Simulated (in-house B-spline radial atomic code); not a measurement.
# Mc⁵⁹⁺: excited configurations

Wanted: excitation energies of Mc⁵⁹⁺ as differences of total energies (ΔSCF).

Method: Dirac-Hartree-Fock, average of configuration, Fermi nucleus, basis-set limit. Code: in-house B-spline radial atomic code version 1.

## Step 1: Starting point

* element: moscovium (Z = 115)
* charge: +59
* electrons: 56
* configuration: [Kr] 4d10 4f10
* Hamiltonian: Dirac-Coulomb
* nucleus: Fermi, rms radius 6.104 fm

The outer shells:

[Kr] 4d10 4f10
```
[Kr] core
4d [↑↓][↑↓][↑↓][↑↓][↑↓]
4f [↑↓][↑↓][↑↓][↑ ][↑ ][↑ ][↑ ]
```

The boxes only draw the lowest term's filling; these runs average over all states of the configuration.

The configuration is taken from the isoelectronic series, and need not be the lowest at this charge.

Settings of the run:

```ini
Z = 115
electrons = 56.0
configuration = [Kr] 4d10 4f10
hamiltonian = dirac
method = hf
spin_polarised = False
nucleus = fermi
rms_radius = 6.103572572549927
mass_number = 290
atomic_mass = 290.196235
speed_of_light = 137.035999084
```

The reference is known from an earlier run: -48509.295561 hartree in all. Up to eight levels, counted from the top:

| orbital | occupation | energy (eV) | <r> (bohr) |
| --- | --- | --- | --- |
| 3d5/2 | 6 | -9514.86 | 0.1066 |
| 4s1/2 | 2 | -6057.22 | 0.2136 |
| 4p1/2 | 2 | -5802.74 | 0.2084 |
| 4p3/2 | 4 | -4838.51 | 0.2474 |
| 4d3/2 | 4 | -4443.89 | 0.2368 |
| 4d5/2 | 6 | -4286.54 | 0.2468 |
| 4f5/2 | 4.28571 | -3802.84 | 0.2227 |
| 4f7/2 | 5.71429 | -3754.59 | 0.2273 |

## Step 2: Run with [Kr] 4d9 4f10 8f1

Changes to the settings of step 1:

```diff
@@ -2,3 +2,3 @@
 electrons = 56.0
-configuration = [Kr] 4d10 4f10
+configuration = [Kr] 4d9 4f10 8f1
 hamiltonian = dirac
```

Main fields of the result record, rounded:

```text
{
  "status": "converged",
  "scf [iteration, energy, orbital gradient]": [
    [1, -48171.6811518, 10.7],
    [2, -48370.4182401, 2.17],
    [3, -48378.6295464, 0.838],
    [4, -48379.9085458, 0.325],
    [5, -48380.1280319, 0.0721],
    [6, -48380.1395326, 0.00144],
    [7, -48380.1395362, 1.01e-05],
    [8, -48380.1395362, 2.61e-07]
  ],
  "energy [hartree]": {"total": -48380.1395362, "kinetic": 72221.999991, "nuclear": -130341.699008, "coulomb": 10318.932055, "exact_exchange": -579.37257385},
  "breit [hartree]": {"gaunt": 96.03058, "retardation": -9.474855, "frequency_dependence": -2.845243},
  "qed [hartree]": {"uehling": -37.8674, "wichmann_kroll": 2.423184},
  "recoil [hartree]": 0.04343823,
  "orbitals [hartree, bohr; first row names the columns]": [
    ["name", "occ", "eps", "<r>"],
    ["1s1/2", 2.0, -7718.5341, 0.0093167],
    ["2s1/2", 2.0, -1684.8525, 0.038142],
    ["2p1/2", 2.0, -1646.3921, 0.029317],
    ["2p3/2", 4.0, -1180.7115, 0.043222],
    ["3s1/2", 2.0, -535.24184, 0.10124],
    ["3p1/2", 2.0, -516.32256, 0.09327],
    ["3p3/2", 4.0, -401.26245, 0.11751],
    ["3d3/2", 4.0, -371.78074, 0.10013],
    ["3d5/2", 6.0, -352.82926, 0.10662],
    ["4s1/2", 2.0, -225.13078, 0.21316],
    ["4p1/2", 2.0, -215.76474, 0.20789],
    ["4p3/2", 4.0, -180.11469, 0.24666],
    ["4d3/2", 3.6, -165.78996, 0.23573],
    ["4d5/2", 5.4, -159.96023, 0.24562],
    ["4f5/2", 4.2857, -142.26872, 0.22156],
    ["4f7/2", 5.7143, -140.47645, 0.22604],
    ["8f5/2", 0.42857, -30.663166, 1.368],
    ["8f7/2", 0.57143, -30.508183, 1.3756]
  ],
  "sum_r [bohr^k]": {"-1": 1134.582, "1": 9.842961, "2": 4.024791},
  "energy_minus_base [hartree]": 129.156025
}
```

Run time: 1.1 s. Hardware: 1 thread, shared host.

energy_minus_base is the energy less that of the reference run.

Radial density 4πr²n(r) and radial functions P(r) = rR(r):

| r (bohr) | 4πr²n | 4d5/2 | 4f7/2 | 8f7/2 |
| --- | --- | --- | --- | --- |
| 0.00123 | 105.7 | 0.0002 | 0.0000 | 0.0000 |
| 0.00191 | 148.6 | 0.0006 | 0.0000 | 0.0000 |
| 0.00294 | 189.9 | 0.0021 | 0.0000 | 0.0000 |
| 0.00455 | 214.7 | 0.0071 | 0.0001 | 0.0000 |
| 0.00703 | 207.1 | 0.0225 | 0.0004 | 0.0002 |
| 0.0109 | 180.3 | 0.0691 | 0.0018 | 0.0008 |
| 0.0168 | 187.0 | 0.1928 | 0.0086 | 0.0036 |
| 0.0260 | 228.9 | 0.4811 | 0.0372 | 0.0155 |
| 0.0401 | 210.0 | 0.9831 | 0.1419 | 0.0582 |
| 0.0620 | 199.7 | 1.4485 | 0.4585 | 0.1808 |
| 0.0958 | 224.9 | 1.0111 | 1.1508 | 0.4062 |
| 0.148 | 144.8 | -0.8587 | 2.0261 | 0.4910 |
| 0.229 | 147.5 | -2.2919 | 2.1612 | -0.1022 |
| 0.353 | 39.82 | -1.3868 | 1.1274 | -0.5461 |
| 0.546 | 1.286 | -0.2139 | 0.1953 | 0.6444 |
| 0.844 | 0.3958 | -0.0048 | 0.0060 | -0.6166 |
| 1.30 | 0.4246 | 0.0000 | 0.0000 | 0.6362 |
| 2.02 | 0.2750 | 0.0000 | 0.0000 | 0.5305 |
| 3.12 | 3.538e-05 | 0.0000 | 0.0000 | 0.0061 |
| 4.81 | 4.863e-09 | 0.0000 | 0.0000 | -0.0001 |

On the record's full grid the radial density has clear maxima near r = 0.0057, 0.032, 0.077, 0.84, 1.6 bohr.

X-ray form factor of the spherical density:

| sinθ/λ (1/Å) | f (electrons) |
| --- | --- |
| 0 | 56.000 |
| 0.1 | 55.713 |
| 0.2 | 54.953 |
| 0.3 | 53.938 |
| 0.4 | 52.831 |
| 0.6 | 50.329 |
| 0.8 | 47.057 |
| 1 | 43.249 |
| 1.4 | 35.348 |
| 1.8 | 28.143 |
| 2.5 | 19.551 |
| 4 | 12.554 |
| 6 | 7.782 |

## Step 3: [Kr] 4d10 4f9 6g1

Changes to the settings of step 2:

```diff
@@ -2,3 +2,3 @@
 electrons = 56.0
-configuration = [Kr] 4d9 4f10 8f1
+configuration = [Kr] 4d10 4f9 6g1
 hamiltonian = dirac
```

Main fields:

```text
{
  "status": "converged",
  "scf [iteration, energy, orbital gradient]": [
    [1, -48220.6161818, 9.91],
    [2, -48413.6560122, 1.91],
    [3, -48421.3752955, 0.756],
    [4, -48422.5858693, 0.3],
    [5, -48422.7959268, 0.0638],
    [6, -48422.8065792, 0.00123],
    [7, -48422.8065817, 6.83e-06],
    [8, -48422.8065817, 1.58e-07]
  ],
  "energy [hartree]": {"total": -48422.8065817, "kinetic": 72271.4491297, "nuclear": -130471.087794, "coulomb": 10358.3712867, "exact_exchange": -581.539204407},
  "breit [hartree]": {"gaunt": 96.16216, "retardation": -9.494384, "frequency_dependence": -2.847428},
  "qed [hartree]": {"uehling": -37.86557, "wichmann_kroll": 2.423071},
  "recoil [hartree]": 0.04350643,
  "orbitals [hartree, bohr; first row names the columns]": [
    ["name", "occ", "eps", "<r>"],
    ["1s1/2", 2.0, -7717.3967, 0.0093167],
    ["2s1/2", 2.0, -1683.856, 0.038146],
    ["2p1/2", 2.0, -1645.3462, 0.02932],
    ["2p3/2", 4.0, -1179.7655, 0.04323],
    ["3s1/2", 2.0, -534.6348, 0.10126],
    ["3p1/2", 2.0, -515.68148, 0.093287],
    ["3p3/2", 4.0, -400.66781, 0.11752],
    ["3d3/2", 4.0, -371.14841, 0.10005],
    ["3d5/2", 6.0, -352.21761, 0.10651],
    ["4s1/2", 2.0, -224.57819, 0.21313],
    ["4p1/2", 2.0, -215.24383, 0.20787],
    ["4p3/2", 4.0, -179.56898, 0.2466],
    ["4d3/2", 4.0, -165.10445, 0.23581],
    ["4d5/2", 6.0, -159.26755, 0.24572],
    ["4f5/2", 3.8571, -141.74395, 0.22146],
    ["4f7/2", 5.1429, -139.94656, 0.22594],
    ["6g7/2", 0.44444, -52.189123, 0.68788],
    ["6g9/2", 0.55556, -52.059397, 0.69063]
  ],
  "sum_r [bohr^k]": {"-1": 1135.707, "1": 9.176505, "2": 2.451098},
  "energy_minus_base [hartree]": 86.4889794
}
```

Run time: 1.1 s. Hardware: 1 thread, shared host.

## Step 4: [Kr] 4d10 4f9 8f1

Changes to the settings of step 3:

```diff
@@ -2,3 +2,3 @@
 electrons = 56.0
-configuration = [Kr] 4d10 4f9 6g1
+configuration = [Kr] 4d10 4f9 8f1
 hamiltonian = dirac
```

Main fields:

```text
{
  "status": "converged",
  "scf [iteration, energy, orbital gradient]": [
    [1, -48199.0237953, 9.9],
    [2, -48392.4275952, 1.9],
    [3, -48399.8790244, 0.755],
    [4, -48401.0560067, 0.302],
    [5, -48401.2627168, 0.0628],
    [6, -48401.2728273, 0.00118],
    [7, -48401.2728296, 6.44e-06],
    [8, -48401.2728296, 1.89e-07]
  ],
  "energy [hartree]": {"total": -48401.2728296, "kinetic": 72250.1248445, "nuclear": -130386.804552, "coulomb": 10316.6772778, "exact_exchange": -581.270399486},
  "breit [hartree]": {"gaunt": 96.16578, "retardation": -9.494705, "frequency_dependence": -2.847509},
  "qed [hartree]": {"uehling": -37.86558, "wichmann_kroll": 2.423072},
  "recoil [hartree]": 0.04346876,
  "orbitals [hartree, bohr; first row names the columns]": [
    ["name", "occ", "eps", "<r>"],
    ["1s1/2", 2.0, -7718.1298, 0.0093167],
    ["2s1/2", 2.0, -1684.5911, 0.038146],
    ["2p1/2", 2.0, -1646.0805, 0.02932],
    ["2p3/2", 4.0, -1180.5017, 0.04323],
    ["3s1/2", 2.0, -535.39286, 0.10126],
    ["3p1/2", 2.0, -516.43637, 0.093291],
    ["3p3/2", 4.0, -401.43322, 0.11753],
    ["3d3/2", 4.0, -371.9064, 0.10005],
    ["3d5/2", 6.0, -352.97816, 0.10652],
    ["4s1/2", 2.0, -225.34647, 0.21311],
    ["4p1/2", 2.0, -216.01181, 0.20784],
    ["4p3/2", 4.0, -180.32071, 0.24654],
    ["4d3/2", 4.0, -165.85771, 0.23573],
    ["4d5/2", 6.0, -160.01654, 0.24564],
    ["4f5/2", 3.8571, -142.50085, 0.22137],
    ["4f7/2", 5.1429, -140.7025, 0.22584],
    ["8f5/2", 0.42857, -30.670239, 1.3677],
    ["8f7/2", 0.57143, -30.515547, 1.3753]
  ],
  "sum_r [bohr^k]": {"-1": 1134.974, "1": 9.857132, "2": 4.032021},
  "energy_minus_base [hartree]": 108.022732
}
```

Wall time 0.97 s (1 thread, shared host).

## Step 5: Run with [Kr] 4d10 4f9 8d1

Changes to the settings of step 4:

```diff
@@ -2,3 +2,3 @@
 electrons = 56.0
-configuration = [Kr] 4d10 4f9 8f1
+configuration = [Kr] 4d10 4f9 8d1
 hamiltonian = dirac
```

Main fields:

```text
{
  "status": "converged",
  "scf [iteration, energy, orbital gradient]": [
    [1, -48200.9400341, 9.9],
    [2, -48393.7784595, 1.91],
    [3, -48401.6802856, 0.753],
    [4, -48402.9120943, 0.298],
    [5, -48403.1237809, 0.0642],
    [6, -48403.1348254, 0.00123],
    [7, -48403.134828, 6.79e-06],
    [8, -48403.134828, 1.52e-07]
  ],
  "energy [hartree]": {"total": -48403.134828, "kinetic": 72252.6070071, "nuclear": -130391.694486, "coulomb": 10317.2221239, "exact_exchange": -581.269473055},
  "breit [hartree]": {"gaunt": 96.17623, "retardation": -9.496224, "frequency_dependence": -2.8477},
  "qed [hartree]": {"uehling": -37.86546, "wichmann_kroll": 2.423065},
  "recoil [hartree]": 0.04347167,
  "orbitals [hartree, bohr; first row names the columns]": [
    ["name", "occ", "eps", "<r>"],
    ["1s1/2", 2.0, -7718.0866, 0.0093167],
    ["2s1/2", 2.0, -1684.5602, 0.038146],
    ["2p1/2", 2.0, -1646.0453, 0.029321],
    ["2p3/2", 4.0, -1180.4745, 0.043231],
    ["3s1/2", 2.0, -535.38767, 0.10126],
    ["3p1/2", 2.0, -516.42902, 0.093292],
    ["3p3/2", 4.0, -401.42909, 0.11753],
    ["3d3/2", 4.0, -371.8998, 0.10006],
    ["3d5/2", 6.0, -352.97301, 0.10652],
    ["4s1/2", 2.0, -225.3427, 0.2131],
    ["4p1/2", 2.0, -216.00833, 0.20784],
    ["4p3/2", 4.0, -180.31482, 0.24653],
    ["4d3/2", 4.0, -165.85321, 0.23572],
    ["4d5/2", 6.0, -160.01178, 0.24563],
    ["4f5/2", 3.8571, -142.49707, 0.22136],
    ["4f7/2", 5.1429, -140.69857, 0.22584],
    ["8d3/2", 0.4, -32.727035, 1.3284],
    ["8d5/2", 0.6, -32.254949, 1.3485]
  ],
  "sum_r [bohr^k]": {"-1": 1135.017, "1": 9.825429, "2": 3.923244},
  "energy_minus_base [hartree]": 106.160733
}
```

Run time: 0.92 s. Hardware: 1 thread, shared host.

## Step 6: [Kr] 4d10 4f9 6p1

Changes to the settings of step 5:

```diff
@@ -2,3 +2,3 @@
 electrons = 56.0
-configuration = [Kr] 4d10 4f9 8d1
+configuration = [Kr] 4d10 4f9 6p1
 hamiltonian = dirac
```

Main fields:

```text
{
  "status": "converged",
  "scf [iteration, energy, orbital gradient]": [
    [1, -48236.8727359, 9.95],
    [2, -48428.9027965, 2.02],
    [3, -48436.7441322, 0.799],
    [4, -48437.9666248, 0.316],
    [5, -48438.1769413, 0.0663],
    [6, -48438.1878683, 0.00128],
    [7, -48438.1878708, 5.44e-06],
    [8, -48438.1878708, 1.7e-07]
  ],
  "energy [hartree]": {"total": -48438.1878708, "kinetic": 72298.7567618, "nuclear": -130519.724131, "coulomb": 10364.4212684, "exact_exchange": -581.641770334},
  "breit [hartree]": {"gaunt": 96.25079, "retardation": -9.506869, "frequency_dependence": -2.852167},
  "qed [hartree]": {"uehling": -37.86956, "wichmann_kroll": 2.423406},
  "recoil [hartree]": 0.04348821,
  "orbitals [hartree, bohr; first row names the columns]": [
    ["name", "occ", "eps", "<r>"],
    ["1s1/2", 2.0, -7717.0255, 0.0093168],
    ["2s1/2", 2.0, -1683.6068, 0.038147],
    ["2p1/2", 2.0, -1645.074, 0.029321],
    ["2p3/2", 4.0, -1179.5361, 0.043232],
    ["3s1/2", 2.0, -534.51299, 0.10127],
    ["3p1/2", 2.0, -515.55074, 0.093296],
    ["3p3/2", 4.0, -400.56806, 0.11754],
    ["3d3/2", 4.0, -371.02158, 0.10007],
    ["3d5/2", 6.0, -352.09975, 0.10653],
    ["4s1/2", 2.0, -224.5438, 0.21314],
    ["4p1/2", 2.0, -215.20804, 0.20787],
    ["4p3/2", 4.0, -179.53748, 0.2466],
    ["4d3/2", 4.0, -165.06057, 0.23583],
    ["4d5/2", 6.0, -159.22483, 0.24574],
    ["4f5/2", 3.8571, -141.6956, 0.22149],
    ["4f7/2", 5.1429, -139.89941, 0.22596],
    ["6p1/2", 0.33333, -72.113308, 0.61224],
    ["6p3/2", 0.66667, -65.191953, 0.6785]
  ],
  "sum_r [bohr^k]": {"-1": 1136.13, "1": 9.14422, "2": 2.395258},
  "energy_minus_base [hartree]": 71.1076904
}
```

Run time: 0.86 s. Hardware: 1 thread, shared host.

## Step 7: All configurations in order

| net move | configuration | energy above the reference (eV) | largest <r> (bohr) |
| --- | --- | --- | --- |
| 4f → 6p | [Kr] 4d10 4f9 6p1 | 1934.94 | 0.678 |
| 4f → 6g | [Kr] 4d10 4f9 6g1 | 2353.49 | 0.691 |
| 4f → 8d | [Kr] 4d10 4f9 8d1 | 2888.78 | 1.35 |
| 4f → 8f | [Kr] 4d10 4f9 8f1 | 2939.45 | 1.38 |
| 4d → 8f | [Kr] 4d9 4f10 8f1 | 3514.51 | 1.38 |

Quantum defects of the promoted electron, δ = n − ζ/√(−2ε) with ζ = 60 and ε its orbital energy in hartree:

| promotion | δ |
| --- | --- |
| 4f → 6p | 0.836 |
| 4f → 6g | 0.123 |
| 4f → 8d | 0.551 |
| 4f → 8f | 0.328 |
| 4d → 8f | 0.327 |

The energies run from 1934.94 eV (4f → 6p) to 3514.51 eV (4d → 8f). The defect is largest for 6p (0.84) and least for 6g (0.12): low angular momentum penetrates the core, high angular momentum stays outside it. Two partly filled shells share a symmetry and can mix in the average, which may lower the energy, for: 4f → 8f; 4d → 8f. These are averages over configurations, without correlation, not spectroscopic levels.
